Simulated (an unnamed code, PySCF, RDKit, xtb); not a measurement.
# Which structure has the formula AlSnGeH2O+?

Given the formula AlSnGeH2O+ (charge +1) and nothing else, which arrangement of the atoms is the most stable in the gas at 298.15 K, and what are its properties?

Plan: many cheap relaxations first (GFN2-xTB), then density-functional screening, relaxation at B3LYP-D3(BJ)/def2-SVP, vibrations and a final energy. The numbers are computed, not measured.

6 further runs of the same task are left out: 6 set aside as unsound or not needed.

## 1. Candidates

A program enumerates the bonding patterns with one Lewis structure each (two rings at most, one unusual centre or charged pair), with their diastereomers. O–O, O–halogen and N–halogen bonds and N–N–N chains are not drawn. That gives 50 candidates.

c009 [O]1[AlH][Sn+]=[GeH]1; c033 [OH][Ge]#[Sn][AlH+]; c061 [OH][Sn]1=[GeH][Al+]1; c078 [OH][Ge]1=[SnH][Al+]1; c097 [SnH+]=[Ge]1[O][AlH]1; c111 [O]1[Al+][SnH]=[GeH]1; c115 [O]1[AlH][Ge+]=[SnH]1; c120 [GeH+]=[Sn]1[O][AlH]1; c125 [OH][AlH][Ge]#[Sn+]; c181 [OH][Al]1[Ge+]=[SnH]1; c194 [AlH+][Ge]1=[SnH][O]1; c209 [O]1[Ge+]2[AlH][Sn@H]12; c224 [O]=[Sn]=[Ge+][AlH2]; c226 [OH][Al]1[GeH]=[Sn+]1; c237 [AlH2][O][Ge]#[Sn+]; c246 [AlH2][Ge]1=[Sn+][O]1; c247 [O]=[Ge]1[AlH][SnH+]1; c273 [O]1[Ge@H]2[Al+][Sn@H]12; c310 [O]=[Ge]1[Al+][SnH2]1; c314 [GeH2]=[Sn]1[O][Al+]1; c363 [O]=[Sn]=[GeH][AlH+]; c414 [O]1[Ge@@H]2[AlH][Sn+]12; c433 [O]1[Al]2[SnH+][Ge@H]12; c446 [O]1[AlH][SnH]=[Ge+]1; c454 [AlH+][O][Ge]#[SnH]; c475 [O]1[Al]2[SnH2][Ge+]12; c512 [OH][Sn]#[Ge][AlH+]; c517 [OH][AlH][Sn]#[Ge+]; c521 [O]1[Al]2[GeH+][Sn@H]12; c535 [OH][Sn]1=[Ge+][AlH]1; c586 [O]1[Al+][GeH]=[SnH]1; c595 [SnH2]=[Ge]1[O][Al+]1; c607 [O]=[Sn]1[Al+][GeH2]1; c667 [AlH]1[O+]2[SnH]=[Ge]12; c669 [OH][Al+][Ge]#[SnH]; c696 [O]=[Sn]1[AlH][GeH+]1; c717 [AlH]1[O+]2[GeH]=[Sn]12; c735 [OH][Al+][Sn]#[GeH]; c757 [AlH+][Sn]1=[GeH][O]1; c780 [OH+]1[Al]2[SnH]=[Ge]12; and 10 more.

Candidates are built by distance geometry, with a force field where one applies, in up to four conformers (letters a to d). 6 starts with atoms placed at random are added, to find patterns that the rules miss.

## 2. Cheap relaxation of all starts

All 64 starts are relaxed the same way. One of them, c061a (enumerated, embedded by distance geometry), in full:

The input, start.xyz:

```xyz
6
c061a
Al     0.457031    -3.392574     3.099995
Ge     0.769472    -1.347615     1.391590
O     -2.909863    -0.477178     2.302236
Sn    -1.354969    -1.560696     2.418253
H     -3.208002    -0.071678     3.131384
H      2.171788    -1.341361     0.616539
```

The run is started by

```
xtb start.xyz --gfn 2 --opt --chrg 1
```

Standard output, shortened:

```text
* xtb version 6.7.1
[...]
          :  # basis functions                  36          :
[...]
          :  # electrons                        18          :
[...]
          :  Hamiltonian                  GFN2-xTB          :
[...]
          :  net charge                          1          :
          :  unpaired electrons                  0          :
[...]
   *** convergence criteria satisfied after 30 iterations ***
[...]
   *** GEOMETRY OPTIMIZATION CONVERGED AFTER 80 ITERATIONS ***
[...]
   *** convergence criteria satisfied after 3 iterations ***
[...]
         ::                     SUMMARY                     ::
         :::::::::::::::::::::::::::::::::::::::::::::::::::::
         :: total energy              -9.772448324119 Eh    ::
         :: gradient norm              0.000266519109 Eh/a0 ::
         :: HOMO-LUMO gap              0.808800680784 eV    ::
         ::.................................................::
         :: SCC energy                -9.793195995522 Eh    ::
         :: -> isotropic ES            0.073773993945 Eh    ::
         :: -> anisotropic ES         -0.009184188082 Eh    ::
         :: -> anisotropic XC         -0.007948068805 Eh    ::
         :: -> dispersion             -0.006039381343 Eh    ::
         :: repulsion energy           0.020747671404 Eh    ::
         :: add. restraining           0.000000000000 Eh    ::
         :: total charge               1.000000000000 e     ::
         :::::::::::::::::::::::::::::::::::::::::::::::::::::
[...]
         9        2.0000           -0.4848324             -13.1930 (HOMO)
        10        0.0000           -0.4551096             -12.3842 (LUMO)
[...]
     #   Z          covCN         q      C6AA      α(0)
     1  13 Al       1.601     0.449   188.957    33.732
     2  32 Ge       2.110     0.371   243.090    32.405
     3   8 O        1.851    -0.476    22.342     6.383
     4  50 Sn       2.037     0.468   435.416    44.687
     5   1 H        0.805     0.358     0.570     1.186
     6   1 H        0.408    -0.169    17.169     7.353
[...]
     #   Z sym  total        # sym  WBO       # sym  WBO       # sym  WBO
 ---------------------------------------------------------------------------
     1  13 Al   1.945 --     4 Sn   0.937     6 H    0.494     2 Ge   0.465
     2  32 Ge   2.449 --     3 O    1.228     4 Sn   0.639     1 Al   0.465
     3   8 O    2.285 --     2 Ge   1.228     5 H    0.832     4 Sn   0.177
     4  50 Sn   2.136 --     1 Al   0.937     2 Ge   0.639     6 H    0.373
                             3 O    0.177
     5   1 H    0.872 --     3 O    0.832
     6   1 H    0.971 --     1 Al   0.494     4 Sn   0.373
 ---------------------------------------------------------------------------
[...]
molecular dipole:
                 x           y           z       tot (Debye)
 q only:       -0.238      -4.269       4.649
   full:       -1.771      -4.409       3.993      15.775
molecular quadrupole (traceless):
[...]
          | TOTAL ENERGY               -9.772448324119 Eh   |
          | GRADIENT NORM               0.000266519109 Eh/α |
          | HOMO-LUMO GAP               0.808800680784 eV   |
           -------------------------------------------------
[...]
```

## 3. The minima found

63 of the 64 relaxations converged; 22 ended on a minimum already found. 41 distinct structures remain, the lowest 22 here:

```tsv
label	start	SMILES after	spin	energy (kcal/mol)	note
c433a	drawn	[GeH][O][Al][SnH] ‡	singlet	0.0	bonds changed
c111a	drawn	[Al][O][GeH].[SnH] ‡	singlet	1.8	loosely bound
c586a	drawn and random	[Ge][O][Al][Sn].[H].[H] ‡	singlet	3.2	loosely bound
c097a	drawn	[Ge][O][AlH][SnH] ‡	singlet	4.7	bonds changed
c669a	drawn	[OH][Al][GeH][Sn] ‡	singlet	5.0	bonds changed
c686	random and drawn	[Ge][O][AlH][SnH] ‡	singlet	5.5	
c717a	drawn	[Ge][O][AlH][SnH] ‡	singlet	5.6	bonds changed
c246a	drawn	[AlH2][O]1[Ge][Sn]1 ‡	singlet	7.8	bonds changed
c169	random	[Ge][O][Al][Sn].[H].[H] ‡	singlet	8.2	loosely bound
c009a	drawn	[Ge][O][AlH][SnH] ‡	singlet	10.4	bonds changed
c247b	drawn	[H].[SnH][Al]1[O][Ge]1 ‡	singlet	11.4	H-bridged
c247a	drawn	[H].[SnH][Al]1[O][Ge]1 ‡	singlet	11.6	H-bridged
c880a	drawn	[O]1[AlH][GeH][Sn]1 ‡	singlet	13.9	
c015	random	[GeH2][Al][O][Sn] ‡	singlet	15.9	
c226a	drawn	[OH][Al]1[GeH]=[Sn+]1	singlet	16.9	
c901a	drawn	[AlH][SnH][O][Ge] ‡	singlet	17.7	bonds changed
c209a	drawn	[AlH][SnH].[O][Ge] ‡	singlet	18.1	loosely bound
c986a	drawn	[O]1[Al][GeH2][Sn]1 ‡	singlet	18.2	bonds changed
c735a	drawn	[OH][Al][Sn][GeH] ‡	singlet	20.1	
c901b	drawn	[AlH][Sn].[H].[O][Ge] ‡	singlet	20.1	loosely bound
c314b	drawn	[Al][O][Sn][GeH2] ‡	singlet	20.7	bonds changed
c181a	drawn	[OH][Al][Ge][SnH] ‡	singlet	20.7	bonds changed
```

‡ marks the bonded skeleton alone, with all bonds drawn single: no Lewis structure was assigned that passes a check against the bond lengths.

## 4. Single points on the low minima

A choice of the minima (the low ones first, few conformers of a pattern, up to a cap) and the lowest that fell apart get a single point at r2SCAN-D4/def2-SVP on the tight-binding geometry, and one at HF/STO-3G for comparison. The lowest singlets are also tried as triplets at the same geometry (label ending in t). Within 25 kcal/mol but not screened, among others: c717a, c009a, c735a, c901b, c314b, c181a, c780a, c475a. The first, c433a:

The input, input.yaml:

```yaml
crystal:
  periodic: [false, false, false]
  atoms:
    - {symbol: Al, position_ang: [1.682774, -1.356909, 1.902294]}
    - {symbol: Ge, position_ang: [-0.959929, 0.617523, 1.124045]}
    - {symbol: O, position_ang: [0.588344, -0.186196, 1.383030]}
    - {symbol: Sn, position_ang: [-0.842841, -2.896846, 3.001154]}
    - {symbol: H, position_ang: [-2.614499, -3.532204, 3.513337]}
    - {symbol: H, position_ang: [-1.839330, -0.854066, 2.038966]}
basis:
  gaussian: {orbitals: def2-SVP}
total_charge: 1
hamiltonian: {xc: {name: r2SCAN}, dispersion: d4}
scf: {lower_state_search: off}
output: {orbitals: {seedname: orbitals}}
```

The run is started by

```
dft run input.yaml --threads 1 --pin off --max-ram 2610MiB --events-out events.jsonl --progress --plain --runs-dir runs
```

Standard output, shortened:

```text
Warning: RAYON_NUM_THREADS=1 ignored (pool sized by the plan → 1); use --threads N
Functional definition: r2SCAN
  name "r2SCAN"
[...]
1094 factors; their error is unknown
[...]
mean field -71008.09669427 eV, -2609.4994224979 hartree, gradient 6.8e-6 eV, S^2 0.000000; 0 other end points of the search recorded, 0 dependent functions left out
reference -71008.09670654 eV, -2609.4994229486 hartree; 38, 38 occupied and 62, 62 virtual orbitals, 1094 factors
Total energy: -71008.14762077 eV, -2609.5012940120 hartree
Checks for a lower state left out: stability, starts, cluster_reference, orbital_swaps, neighbouring_geometries, increment
```

Run time: 2.7 s. Hardware: 1 thread of Intel Xeon Platinum 8375C at 2.90GHz (Ice Lake), shared host.

Relative energies in kcal/mol, each column from its lowest structure that stays in one piece:

```tsv
label	SMILES	spin	GFN2-xTB	HF/STO-3G	r2SCAN-D4/def2-SVP
c669a	[OH][Al][GeH][Sn] ‡	singlet	5.0	33.2	0.0
c880a	[O]1[AlH][GeH][Sn]1 ‡	singlet	13.9	14.2	3.2
c226a	[OH][Al]1[GeH]=[Sn+]1	singlet	16.9	37.5	3.4
c246a	[AlH2][O]1[Ge][Sn]1 ‡	singlet	7.8	9.1	10.4
c986a	[O]1[Al][GeH2][Sn]1 ‡	singlet	18.2	32.7	13.3
c015	[GeH2][Al][O][Sn] ‡	singlet	15.9	53.9	16.3
c686	[Ge][O][AlH][SnH] ‡	singlet	5.5	0.0	17.5
c669at	[OH][Al][GeH][Sn] ‡	triplet	–	–	19.4
c169	[Ge][O][Al][Sn].[H].[H] ‡	singlet	8.2	72.5	21.3
c226at	[OH][Al]1[GeH]=[Sn+]1	triplet	–	–	22.0
c209a	[AlH][SnH].[O][Ge] ‡	singlet	18.1	37.8	36.4
c901a	[AlH][SnH][O][Ge] ‡	singlet	17.7	43.1	38.5
c880at	[O]1[AlH][GeH][Sn]1 ‡	triplet	–	–	39.6
c586a	[Ge][O][Al][Sn].[H].[H] ‡	singlet	3.2	113.8	40.7
c433a	[GeH][O][Al][SnH] ‡	singlet	0.0	80.6	44.6
c247b	[H].[SnH][Al]1[O][Ge]1 ‡	singlet	11.4	113.2	60.7
c247a	[H].[SnH][Al]1[O][Ge]1 ‡	singlet	11.6	115.7	61.9
c111a	[Al][O][GeH].[SnH] ‡	singlet	1.8	117.0	69.4
c097a	[Ge][O][AlH][SnH] ‡	singlet	4.7	131.5	70.6
```

‡ marks the bonded skeleton alone, with all bonds drawn single: no Lewis structure was assigned that passes a check against the bond lengths.

Measured from c669a, GFN2-xTB misplaces c111a by 73 kcal/mol against r2SCAN-D4/def2-SVP, so minima dropped on its energies alone could hide the lowest isomer.

## 5. Patterns that tight binding lost

Some ordinary bonding patterns rearranged or fell apart under GFN2-xTB. Their starts are relaxed at r2SCAN-D4/def2-SVP instead (label ending in r). The first, c009ar:

The input, input.yaml:

```yaml
crystal:
  periodic: [false, false, false]
  atoms:
    - {symbol: Al, position_ang: [-1.954963, -1.287388, 1.920377]}
    - {symbol: Ge, position_ang: [0.604609, -1.820772, 2.252127]}
    - {symbol: O, position_ang: [-0.845744, -2.507878, 2.721197]}
    - {symbol: Sn, position_ang: [0.237525, 0.008118, 1.013551]}
    - {symbol: H, position_ang: [-3.519185, -1.080212, 1.807857]}
    - {symbol: H, position_ang: [1.425059, -1.478741, 3.118216]}
basis:
  gaussian: {orbitals: def2-SVP}
total_charge: 1
hamiltonian: {xc: {name: r2SCAN}, dispersion: d4}
scf: {lower_state_search: "off"}
relax: {f_tol: 0.01}
output: {orbitals: {seedname: orbitals}}
```

The run is started by

```
dft run input.yaml --threads 1 --pin off --max-ram 2610MiB --events-out events.jsonl --progress --plain --runs-dir runs
```

Standard output, shortened:

```text
Warning: RAYON_NUM_THREADS=1 ignored (pool sized by the plan → 1); use --threads N
[...]
Functional definition: r2SCAN
  name "r2SCAN"
[...]
1094 factors; their error is unknown
[...]
mean field -71005.95860564 eV, -2609.4208491900 hartree, gradient 2.4e-6 eV, S^2 0.000000; 0 other end points of the search recorded, 0 dependent functions left out
[...]
reference -71005.95861698 eV, -2609.4208496068 hartree; 38, 38 occupied and 62, 62 virtual orbitals, 1094 factors
relax step   1: F+E_penalty+E_count = -71005.99380632 eV  Δ(F+E_penalty+E_count) = +0.000e0 eV  max|allowed force component| = 7.835e0 eV/Å  Δτ_max = 0.0000 Å  (21 SCF iters, accepted)
[...]
relax step   4: F+E_penalty+E_count = -71009.26690518 eV  Δ(F+E_penalty+E_count) = -2.528e-1 eV  max|allowed force component| = 4.732e-1 eV/Å  Δτ_max = 0.1949 Å  (26 SCF iters, accepted)
[...]
relax step  15: F+E_penalty+E_count = -71009.61829683 eV  Δ(F+E_penalty+E_count) = -6.074e-5 eV  max|allowed force component| = 8.894e-3 eV/Å  Δτ_max = 0.0120 Å  (23 SCF iters, accepted)
Total energy: -71009.61830844 eV, -2609.5553407873 hartree
Atom 0 at    -2.003033    -1.157006     1.808817 Å, force    -0.005451     0.008015    -0.004765 eV/Å
Atom 1 at     0.683491    -1.375163     2.558915 Å, force    -0.004872     0.003347    -0.008199 eV/Å
Atom 2 at    -0.774383    -2.355129     2.247365 Å, force     0.008894    -0.006889     0.005043 eV/Å
Atom 3 at     0.102687     0.018147     0.346556 Å, force     0.001356    -0.002192     0.004751 eV/Å
Atom 4 at    -3.527478    -1.240191     2.168288 Å, force     0.000446    -0.000861     0.001492 eV/Å
Atom 5 at     1.466017    -2.057530     3.703383 Å, force    -0.000372    -0.001420     0.001678 eV/Å
Dipole moment:    -0.090476     0.314431     0.058869 e Å
Checks for a lower state left out: stability, starts, cluster_reference, orbital_swaps, neighbouring_geometries, increment
```

It took 55 s on 1 thread of Intel Xeon Platinum 8375C at 2.90GHz (Ice Lake), shared host.

Energies at r2SCAN-D4/def2-SVP after that relaxation, from the lowest structure of the screen (which was not relaxed at this level):

```tsv
label	SMILES	spin	energy (kcal/mol)
c009ar	[O]1[AlH][Sn][GeH]1 ‡	singlet	10.7
c061ar	[OH][Sn]1[Al][GeH]1 ‡	singlet	48.9
c078ar	[OH][Ge]1[Al][SnH]1 ‡	singlet	42.5
c111ar	[H]1[GeH]2[O][Al][Sn]12 ‡	singlet	9.9
```

‡ marks the bonded skeleton alone, with all bonds drawn single: no Lewis structure was assigned that passes a check against the bond lengths.

## 6. Refinement at B3LYP-D3(BJ)/def2-SVP

6 candidates are relaxed at B3LYP-D3(BJ)/def2-SVP (chosen among the lowest in one piece). The first, c669a:

The input, input.yaml:

```yaml
crystal:
  periodic: [false, false, false]
  atoms:
    - {symbol: Al, position_ang: [-0.276379, -1.022913, 2.575745]}
    - {symbol: Ge, position_ang: [-0.054315, -3.294635, 1.658215]}
    - {symbol: O, position_ang: [-0.290961, 0.467561, 3.222453]}
    - {symbol: Sn, position_ang: [-1.563903, -2.387564, -0.372454]}
    - {symbol: H, position_ang: [-0.274925, 1.328255, 3.636410]}
    - {symbol: H, position_ang: [-1.628774, -3.318920, 2.189367]}
basis:
  gaussian:
    orbitals: def2-SVP
total_charge: 1
hamiltonian:
  xc: {name: B3LYP}
  dispersion: d3bj
scf:
  lower_state_search: off
relax:
  f_tol: 0.003
```

The run is started by

```
dft run input.yaml --threads 1 --pin off --max-ram 2610MiB --events-out events.jsonl --progress --plain --runs-dir runs
```

Standard output, shortened:

```text
Warning: RAYON_NUM_THREADS=1 ignored (pool sized by the plan → 1); use --threads N
[...]
Functional definition: B3LYP
  name "B3LYP"
[...]
1130 factors; integrals over basis functions are off by at most 3.5e-4 eV
[...]
mean field -71013.61890274 eV, -2609.7023599160 hartree, gradient 6.9e-6 eV, S^2 0.000000; 0 other end points of the search recorded, 0 dependent functions left out
[...]
reference -71013.61914448 eV, -2609.7023687997 hartree; 38, 38 occupied and 62, 62 virtual orbitals, 1130 factors
relax step   1: F+E_penalty+E_count = -71013.99720130 eV  Δ(F+E_penalty+E_count) = +0.000e0 eV  max|allowed force component| = 6.386e-1 eV/Å  Δτ_max = 0.0000 Å  (19 SCF iters, accepted)
[...]
relax step   4: F+E_penalty+E_count = -71014.07221311 eV  Δ(F+E_penalty+E_count) = +2.557e-2 eV  max|allowed force component| = 5.077e-1 eV/Å  Δτ_max = 0.1950 Å  (21 SCF iters, rejected (line search))
[...]
relax step  13: F+E_penalty+E_count = -71014.11879916 eV  Δ(F+E_penalty+E_count) = -4.563e-6 eV  max|allowed force component| = 5.204e-4 eV/Å  Δτ_max = 0.0010 Å  (14 SCF iters, accepted)
Total energy: -71014.11903599 eV, -2609.7207394738 hartree
Atom 0 at    -0.293516    -1.002878     2.545031 Å, force    -0.000197     0.000520     0.000381 eV/Å
Atom 1 at     0.037699    -3.285723     1.750240 Å, force     0.000209    -0.000032     0.000041 eV/Å
Atom 2 at    -0.291042     0.495071     3.200538 Å, force     0.000194    -0.000260    -0.000150 eV/Å
Atom 3 at    -1.629146    -2.502292    -0.153918 Å, force    -0.000074    -0.000032     0.000207 eV/Å
Atom 4 at    -0.237782     1.317225     3.688468 Å, force    -0.000089    -0.000338    -0.000217 eV/Å
Atom 5 at    -1.675470    -3.249620     1.879377 Å, force    -0.000044     0.000141    -0.000262 eV/Å
Dipole moment:     0.057122     0.654366     0.251006 e Å
Checks for a lower state left out: stability, starts, cluster_reference, orbital_swaps, neighbouring_geometries, increment
```

Wall time 58 s (1 thread of Intel Xeon Platinum 8375C at 2.90GHz (Ice Lake), shared host).

Energy change by step (eV): 0.0000, -0.0392, -0.1006, -0.0750, -0.1167, -0.1202, -0.1208, -0.1209, -0.1212, -0.1216, -0.1216, -0.1216, -0.1216.

After the run. Bond lengths: Al1–Ge2 2.440 Å, Al1–O3 1.635 Å, Ge2–Sn4 2.649 Å, O3–H5 0.958 Å, Ge2–H6 1.718 Å. Angles: Al1–Ge2–Sn4 82.6°, Ge2–Al1–O3 171.0°, Al1–Ge2–H6 79.7°, Sn4–Ge2–H6 54.6°, Al1–O3–H5 172.3°.

## 7. Ranking at B3LYP-D3(BJ)/def2-SVP

```tsv
label	spin	r2SCAN-D4/def2-SVP (kcal/mol)	B3LYP-D3(BJ)/def2-SVP, relaxed (kcal/mol)	time	note
c246a	singlet	10.4	0.0	47 s	
c669a	singlet	0.0	3.0	58 s	rearranged to [OH][Al][Ge]1[H][Sn]1 ‡
c880a	singlet	3.2	7.4	51 s	
c226a	singlet	3.4	12.7	43 s	
c009ar	singlet	10.7	16.3	56 s	
c111ar	singlet	9.9	17.2	63 s	H-bridged
```

‡ marks the bonded skeleton alone, with all bonds drawn single: no Lewis structure was assigned that passes a check against the bond lengths.

c246a: Bond lengths: Al1–O3 1.802 Å, Ge2–O3 1.912 Å, Ge2–Sn4 2.796 Å, Al1–H5 1.565 Å, Al1–H6 1.565 Å. Angles: Al1–O3–Ge2 136.4°, O3–Ge2–Sn4 52.1°, O3–Al1–H5 111.5°, O3–Al1–H6 112.6°, H5–Al1–H6 136.0°.

c669a: Bond lengths: Al1–Ge2 2.440 Å, Al1–O3 1.635 Å, Ge2–Sn4 2.649 Å, O3–H5 0.958 Å, Ge2–H6 1.718 Å. Angles: Al1–Ge2–Sn4 82.6°, Ge2–Al1–O3 171.0°, Al1–Ge2–H6 79.7°, Sn4–Ge2–H6 54.6°, Al1–O3–H5 172.3°.

c880a: Bond lengths: Al1–Ge2 2.472 Å, Al1–O3 1.752 Å, Ge2–Sn4 2.772 Å, O3–Sn4 2.057 Å, Al1–H5 1.560 Å, Ge2–H6 1.576 Å. Angles: Al1–Ge2–Sn4 86.6°, Ge2–Al1–O3 65.8°, Al1–O3–Sn4 142.0°, Ge2–Sn4–O3 56.6°, Al1–Ge2–H6 103.5°, Sn4–Ge2–H6 102.3°, Ge2–Al1–H5 161.7°, O3–Al1–H5 132.3°.

c226a: Bond lengths: Al1–Ge2 2.572 Å, Al1–O3 1.632 Å, Ge2–Sn4 2.481 Å, O3–H5 0.957 Å, Ge2–H6 1.553 Å. Angles: Al1–Ge2–Sn4 68.6°, Ge2–Al1–O3 157.1°, Al1–Ge2–H6 105.4°, Sn4–Ge2–H6 174.0°, Al1–O3–H5 178.7°.

## 8. Vibrations and thermal terms

The lowest few in one piece go on as finalists (c226a, c009ar, c111ar drop out). Harmonic vibrations at B3LYP-D3(BJ)/def2-SVP test each finalist and give the zero-point energy and the thermal terms. The first, c246a:

The input, input.yaml:

```yaml
crystal:
  periodic: [false, false, false]
  atoms:
    - symbol: Al
      position_ang: [-1.502667, -1.729533, 2.958369]
    - symbol: Ge
      position_ang: [-0.386578, -0.450505, -0.043778]
    - symbol: O
      position_ang: [-0.312381, -1.187131, 1.719294]
    - symbol: Sn
      position_ang: [1.883280, -1.042134, 1.478184]
    - symbol: H
      position_ang: [-0.787934, -2.251436, 4.249660]
    - symbol: H
      position_ang: [-2.983986, -1.563686, 2.481658]
basis:
  gaussian: {orbitals: def2-SVP}
total_charge: 1
hamiltonian: {xc: {name: B3LYP}, dispersion: d3bj}
scf: {lower_state_search: off}
phonons: {}
```

The run is started by

```
dft run input.yaml --threads 1 --pin off --max-ram 2610MiB --events-out events.jsonl --progress --plain --runs-dir runs
```

Standard output, shortened:

```text
Warning: RAYON_NUM_THREADS=1 ignored (pool sized by the plan → 1); use --threads N
Functional definition: B3LYP
  name "B3LYP"
[...]
1122 factors; integrals over basis functions are off by at most 3.7e-4 eV
[...]
mean field -71013.88386347 eV, -2609.7120970433 hartree, gradient 3.2e-6 eV, S^2 0.000000; 0 other end points of the search recorded, 0 dependent functions left out
[...]
reference -71013.88412023 eV, -2609.7121064788 hartree; 38, 38 occupied and 62, 62 virtual orbitals, 1122 factors
[...]
1122 factors; integrals over basis functions are off by at most 3.8e-4 eV
mean field -71013.88372631 eV, -2609.7120920025 hartree, gradient 1.7e-6 eV, S^2 0.000000; 0 other end points of the search recorded, 0 dependent functions left out
[...]
reference -71013.88398307 eV, -2609.7121014382 hartree; 38, 38 occupied and 62, 62 virtual orbitals, 1122 factors
[...]
reference -71013.88409730 eV, -2609.7121056364 hartree; 38, 38 occupied and 62, 62 virtual orbitals, 1122 factors
Total energy: -71014.24944799 eV, -2609.7255320263 hartree
Atom 0 at    -1.502667    -1.729533     2.958369 Å, force     0.002205    -0.000213     0.001264 eV/Å
Atom 1 at    -0.386578    -0.450505    -0.043778 Å, force     0.000823     0.000590    -0.001742 eV/Å
Atom 2 at    -0.312381    -1.187131     1.719294 Å, force    -0.002020    -0.000378     0.000890 eV/Å
Atom 3 at     1.883280    -1.042134     1.478184 Å, force     0.000177     0.000131    -0.000100 eV/Å
Atom 4 at    -0.787934    -2.251436     4.249660 Å, force    -0.000176    -0.000382     0.000356 eV/Å
Atom 5 at    -2.983986    -1.563686     2.481658 Å, force    -0.001009     0.000253    -0.000669 eV/Å
Dipole moment:    -0.081836    -0.043972     0.101012 e Å
Vibrations: 85.61 86.17 153.37 192.53 285.84 374.60 556.62 608.09 730.05 780.14 2000.93 2042.38 cm⁻¹, zero-point energy 0.489508 eV
Checks for a lower state left out: stability, starts, cluster_reference, orbital_swaps, neighbouring_geometries, increment
```

Run time: 2.3 min. Hardware: 1 thread of Intel Xeon Platinum 8375C at 2.90GHz (Ice Lake), shared host.

## 9. Thermal terms of the finalists

At 298.15 K and 1 atm, ideal gas, rigid rotor and harmonic oscillator:

```tsv
label	SMILES	spin	point group	lowest mode (cm⁻¹)	zero-point (kcal/mol)	G − E (kcal/mol)
c246a	[AlH2][O]1[Ge][Sn]1 ‡	singlet	Cs	86	11.3	-10.1
c669a	[OH][Al][Ge]1[H][Sn]1 ‡	singlet	C1	53	12.9	-9.3
c880a	[O]1[AlH][GeH][Sn]1 ‡	singlet	C1	118	11.3	-9.7
```

Chiral structures get −RT ln 2 for their mirror image.

‡ marks the bonded skeleton alone, with all bonds drawn single: no Lewis structure was assigned that passes a check against the bond lengths.

(Continued in part 2 of 2.)
